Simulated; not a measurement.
# Y2Zn: which structure is lowest, part 3 of 3

2 trial structures of Y2Zn are relaxed, then compared.

DFT PBE, scalar-relativistic, plane waves, PAW. Earlier steps stand in the parts before.

## Step 9: Full relaxation (candidate B)

input.yaml

```yaml
crystal:
  lattice:
    - [5.2720061309, 0.0, 0.0]
    - [-2.6360030655, 4.5656912383, 0.0]
    - [0.0, 0.0, 3.0839091469]
  atoms:
    - { symbol: "Y", position: [0.3333333333, 0.6666666667, 0.5] }
    - { symbol: "Y", position: [0.6666666667, 0.3333333333, 0.5] }
    - { symbol: Zn, position: [0.0, 0.0, 0.0] }
basis:
  ecutwfc: 420
kpoints:
  mp_grid: { grid: [12, 12, 16] }
hamiltonian:
  xc: pbe
scf:
  occupations: { method: gaussian, width: 0.1 }
output:
  forces: true
  stress: true
  eigenvalues: true
relax:
  adjacent_minimum: "off"
  f_tol: 0.01
  max_steps: 80
  cell: { stress_tol: 0.05 }
```

Command:

```
$ dft run input.yaml --threads 1 --pin off --max-ram 2560MiB --backend cpu --events-out ev --progress --plain --runs-dir out
```

The program printed (excerpt; [...] marks lines left out):

```text
Warning: RAYON_NUM_THREADS=1 ignored (pool sized by the plan → 1); use --threads N
[...]
Pseudopotentials: kind: paw
Pseudopotential: Y, paw, valence charge 11, recommended cutoff 420 eV (normal), Y.paw
Pseudopotential: Zn, paw, valence charge 12, recommended cutoff 420 eV (normal), Zn.paw
Functional definition: PBE
[...]
Crystal: 3 atoms, lattice volume = 74.231 Å³
[...]
  F+E_penalty+E_count = -11015.83511430 eV   max|allowed force component| = 5.397e-17 eV/Å   (the final SCF, on the basis selected at the relaxed cell)
  cell:  # Å, volume = 74.2104 Å³
    - [5.239365431089222, 2.868882443088356e-11, 0.0]
    - [-2.619682715569456, 4.537423563018929, 0.0]
    - [0.0, 0.0, 3.1215947550059244]
  atoms:
    - { symbol: Y, position: [0.3333333333333333, 0.6666666666666667, 0.5] }
    - { symbol: Y, position: [0.6666666666666666, 0.3333333333333333, 0.5] }
    - { symbol: Zn, position: [1.1773759674599915e-37, 1.7576107719129626e-36, 0.0] }
```

Wall time 68 s (1 thread of Arm Neoverse V1, shared host); peak memory 0.51 GiB.

The steps of the relaxation:

| step | energy from step 1 (eV/cell) | largest force component (eV/Å) | pressure (GPa) | volume (Å³) |
| --- | --- | --- | --- | --- |
| 1 | 0.0000 | 0.0000 | 0.06 | 74.23 |
| 2 | -0.0050 | 0.0000 | -0.09 | 74.34 |
| 3 | -0.0051 | 0.0000 | 0.00 | 74.21 |
| 4 | -0.0051 | 0.0000 | 0.00 | 74.21 |

Step 1 is the start. Step 4 repeats the geometry before it on a plane-wave basis chosen anew for that cell, so its energy need not be comparable with the rows above.

|  | before | after | change |
| --- | --- | --- | --- |
| a (Å) | 5.272 | 5.239 | -0.6 % |
| b (Å) | 5.272 | 5.239 | -0.6 % |
| c (Å) | 3.084 | 3.122 | +1.2 % |
| volume (Å³/atom) | 24.74 | 24.74 | 0.0 % |
| shortest distance (Å) | 3.044 | 3.025 | -0.6 % |
| space group (0.01 Å) | P6/mmm | P6/mmm | same |

Forces and stress were held to the start's 24 operations: a distortion of lower symmetry was not tested.

## Step 10: A run with other settings

input.yaml

```yaml
crystal:
  lattice:
    - [5.2393654311, 0.0, 0.0]
    - [-2.6196827156, 4.537423563, 0.0]
    - [0.0, 0.0, 3.121594755]
  atoms:
    - { symbol: "Y", position: [0.3333333333, 0.6666666667, 0.5] }
    - { symbol: "Y", position: [0.6666666667, 0.3333333333, 0.5] }
    - { symbol: Zn, position: [0.0, 0.0, 0.0] }
basis:
  ecutwfc: 420
  xc_grid: 4
kpoints:
  mp_grid: { grid: [12, 12, 16] }
hamiltonian:
  xc: pbe
scf:
  occupations: { method: gaussian, width: 0.1 }
  convergence: { dr2_threshold: 0.0001 }
output:
  forces: true
  eigenvalues: true
  stress: true
```

Command:

```
$ dft run input.yaml --threads 1 --pin off --max-ram 2560MiB --backend cpu --events-out ev --progress --plain --runs-dir out
```

The program printed (excerpt; [...] marks lines left out):

```text
Warning: scf.convergence.dr2_threshold = 1e-4 eV is looser than this run's default, which is 1e-7 eV or tighter. The error in the forces grows as the threshold's square root, so leave the key out unless less accurate forces are enough
Warning: output.stress: scf.convergence.dr2_threshold = 1e-4 eV is looser than the 3e-10 eV advised for a printed stress (1e-10 eV for each atom of the cell: 3). What an SCF threshold leaves in a stress goes as its square root, and in the free energy as the threshold itself, and one [...]
Warning: RAYON_NUM_THREADS=1 ignored (pool sized by the plan → 1); use --threads N
[...]
[... 1 set-up line as earlier in the session ...]
[...]
SCF converged after 6 iterations
Free energy (F): -11015.835114 eV
[...]
E sigma→0 (E₀):  -11015.828264 eV
Entropy (-TS):   -0.013702 eV (-4.567 meV/atom)
Fermi energy:    10.549432 eV
[...]
--- Forces (eV/Å), atoms counted from 1 ---
  atom   1  Y     -0.00000000     0.00000000     0.00000000
  atom   2  Y      0.00000000    -0.00000000     0.00000000
  atom   3  Zn     0.00000000     0.00000000     0.00000000
[...]
--- Stress (GPa, compression-positive) ---
       -0.000224       0.000000       0.000000
        0.000000      -0.000224       0.000000
        0.000000       0.000000      -0.011991
  P = ⅓ Tr σ = -0.0041 GPa (-0.041 kbar)
--- Band table (eV; the first three rows and the last of 171) ---
[... band rows left out ...]
[...]
```

Wall time 18 s (1 thread of Arm Neoverse V1, shared host); peak memory 0.56 GiB.

## Step 11: Can this result be trusted?

This run ends as converged, with warnings (force scf threshold loose, stress scf threshold loose). Its log warns: «scf.convergence.dr2_threshold = 1e-4 eV is looser than this run's default, which is 1e-7 eV or tighter. The error in the forces grows as the threshold's square root ...»

The threshold asked is loose, but the program put off the close and ended at dr2 = 1.3e-7, so little accuracy was lost here.

The way back: delete scf.convergence.dr2_threshold (the default then holds).

```
    run     ending  energy change  pressure (GPa)  gap (eV)  force (eV/Å)  cycles  time
 step 9  converged              0             0.0      0.00          0.00       -  68 s
altered  converged   0.0 meV/atom             0.0      0.00          0.00       6  18 s
```

Changing the numerical grids and convergence setting leaves the energy as it was (0.0 meV/atom).

## Step 12: What came out

The summary covers parts 1 to 3.

Formation energies count from the elements, computed with the same settings in runs not shown here.

```
candidate                                         start  space group at the end  atoms  volume (Å³/atom)  energy above the lowest (meV/atom)  gap on the mesh (eV)  formation energy (eV/atom)
        A  tetragonal zirconia type (P4_2/nmc, No. 137)                P4_2/nmc      6             29.14                                 0.0                  0.00                      -0.015
        B                  ThCu2 type (P6/mmm, No. 191)                  P6/mmm      3             24.74                               195.3                  0.00                      +0.180
```

A (P4_2/nmc) is lowest, 195 meV/atom under B. The ranking holds among these candidates alone. With -0.01 eV/atom the lowest lies under the elements, which doesn't yet make it stable against other compounds of them.
